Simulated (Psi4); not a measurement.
# TPSS/def2-TZVP (core potential, sweep point 7) run of RbBr (SMILES [Br][Rb])

What is the vertical ionisation energy of RbBr at TPSS/def2-TZVP (core potential, sweep point 7)? 

The calculation is run with Psi4 1.11.

4 further runs of the same task are left out: 4 set aside as unsound or not needed.

### 1 Starting point

RbBr has 2 atoms, charge 0, and is taken as a singlet. As SMILES, `[Br][Rb]`. Geometry: the measured bond length.

Bond lengths: Br1–Rb2 2.945 Å.

### 2 The energy at TPSS/def2-TZVP (core potential, sweep point 7)

File input.dat:

```
memory 1.6 GB

molecule system {
  Br     0.000000     0.000000     0.000000
  Rb     0.000000     0.000000     2.944744
  symmetry c1
}

set {
  basis                def2-TZVP
  puream               true
  scf_type             pk
  dft_radial_points    150
  dft_spherical_points 974
}

result, w = energy("tpss", return_wfn=True)
```

On the command line:

```sh
$ psi4 -i input.dat -o output.dat -n 1
```

output.dat (excerpt; [...] marks lines left out):

```text
[...]
    !!!  WARNING: ECP capability is in beta. Please check occupations closely.  !!!
[...]
  Running in c1 symmetry.
[...]
  Nuclear repulsion =   56.606218184348116
[...]
  Multiplicity = 1
[...]
  Nalpha       = 22
  Nbeta        = 22
[...]
    Number of basis functions: 81
[...]
   @RKS iter   1: -2597.73233018422025   -1.46338e+00   2.08780e-02 ADIIS/DIIS
[...]
   @RKS iter   9: -2598.24246837853298   -5.37757e-08   4.28625e-07 DIIS
[...]
    Orbital Energies [Eh]
    ---------------------
    Doubly Occupied:
       1A   -481.602755     2A    -61.820765     3A    -55.652988
       4A    -55.652881     5A    -55.652881     6A     -8.351694
       7A     -6.189411     8A     -6.188943     9A     -6.188943
      10A     -2.357532    11A     -2.357328    12A     -2.357328
      13A     -2.356915    14A     -2.356915    15A     -1.214495
      16A     -0.614816    17A     -0.607909    18A     -0.607909
      19A     -0.570570    20A     -0.177571    21A     -0.169932
      22A     -0.169932
[...]
  @RKS Final Energy: -2598.24246837853298
   => Energetics <=
    Nuclear Repulsion Energy =             56.6062181843481156
    One-Electron Energy =               -3738.8894705510260792
    Two-Electron Energy =                1179.0701666598326938
    DFT Exchange-Correlation Energy =     -95.0293826716878414
    Empirical Dispersion Energy =           0.0000000000000000
    VV10 Nonlocal Energy =                  0.0000000000000000
    Total Energy =                      -2598.2424683785329762
[...]
 Multipole Moments:
 ------------------------------------------------------------------------------------
     Multipole            Electronic (a.u.)      Nuclear  (a.u.)        Total (a.u.)
 ------------------------------------------------------------------------------------
 L = 1.  Multiply by 2.5417464519 to convert [e a0] to [Debye]
 Dipole X            :          0.0000000            0.0000000            0.0000000
 Dipole Y            :          0.0000000            0.0000000            0.0000000
 Dipole Z            :         81.0553129          -76.8205798            4.2347331
 Magnitude           :                                                    4.2347331
[...]
```

Wall time 56 s (1 thread of Intel Xeon at 2.50GHz (Skylake/Cascade Lake), shared host); peak memory 0.97 GiB.

### 3 The doublet cation at the same level

File input.dat:

```
memory 1.6 GB

molecule molecule1 {
  1 2
  Br     0.000000     0.000000     0.000000
  Rb     0.000000     0.000000     2.944744
  symmetry c1
}

set globals {
  reference uks
  puream true
  scf_type pk
  dft_radial_points 150
  dft_spherical_points 974
  maxiter 150
}

result = energy('tpss/def2-TZVP')
```

On the command line:

```sh
$ psi4 -i input.dat -o output.dat -n 1
```

output.dat (excerpt; [...] marks lines left out):

```text
[...]
    !!!  WARNING: ECP capability is in beta. Please check occupations closely.  !!!
[...]
  Running in c1 symmetry.
[...]
  Nuclear repulsion =   56.606218184348116
[...]
  Multiplicity = 2
[...]
  Nalpha       = 22
  Nbeta        = 21
[...]
    Number of basis functions: 81
[...]
   @UKS iter   1: -2597.62510674898613   -1.35615e+00   1.88454e-02 ADIIS/DIIS
[...]
   @UKS iter   7: -2597.94147591887531   -9.95988e-08   6.65220e-07 DIIS
[...]
   @S^2 Observed:                7.527069037E-01
[...]
    Orbital Energies [Eh]
    ---------------------
    Alpha Occupied:
       1A   -481.941271     2A    -62.157336     3A    -55.995360
       4A    -55.987676     5A    -55.987593     6A     -8.688776
       7A     -6.540595     8A     -6.519429     9A     -6.518999
      10A     -2.705471    11A     -2.700344    12A     -2.699935
      13A     -2.684088    14A     -2.684047    15A     -1.392831
      16A     -0.919474    17A     -0.784111    18A     -0.783179
      19A     -0.782288    20A     -0.513992    21A     -0.470435
      22A     -0.465089
    Alpha Virtual:
      23A     -0.197816    24A     -0.129877    25A     -0.129682
[...]
  @UKS Final Energy: -2597.94147591887531
   => Energetics <=
    Nuclear Repulsion Energy =             56.6062181843481156
    One-Electron Energy =               -3725.6692787329625389
    Two-Electron Energy =                1165.9050091901403903
    DFT Exchange-Correlation Energy =     -94.7834245604011869
    Empirical Dispersion Energy =           0.0000000000000000
    VV10 Nonlocal Energy =                  0.0000000000000000
    Total Energy =                      -2597.9414759188753123
[...]
 Multipole Moments:
 ------------------------------------------------------------------------------------
     Multipole            Electronic (a.u.)      Nuclear  (a.u.)        Total (a.u.)
 ------------------------------------------------------------------------------------
 L = 1.  Multiply by 2.5417464519 to convert [e a0] to [Debye]
 Dipole X            :          0.0000000            0.0000000            0.0000000
 Dipole Y            :          0.0000000            0.0000000            0.0000000
 Dipole Z            :         78.9257918          -76.8205798            2.1052121
 Magnitude           :                                                    2.1052121
[...]
```

Run time: 62 s. Hardware: 1 thread of Intel Xeon at 2.50GHz (Skylake/Cascade Lake), shared host; peak memory 0.97 GiB.

### 4 Summary of results

At TPSS/def2-TZVP (core potential, sweep point 7):

```
                                          quantity           value
                        singlet RbBr: total energy  -2598.24247 Eh
                       singlet RbBr: dipole moment         10.76 D
                         singlet RbBr: HOMO energy        -4.62 eV
                         singlet RbBr: LUMO energy        -1.78 eV
                       singlet RbBr: HOMO–LUMO gap         2.84 eV
                      doublet cation: total energy  -2597.94148 Eh
doublet cation: HOMO energy (highest over α and β)       -12.29 eV
 doublet cation: LUMO energy (lowest over α and β)       -11.85 eV
                              doublet cation: ⟨S²⟩           0.753
vertical ionisation energy (to the doublet cation)        8.190 eV
```

In words: The vertical ionisation energy comes to 8.19 eV (790 kJ/mol). The negative HOMO energy of the first species, 4.62 eV, lies 3.57 eV below that difference.
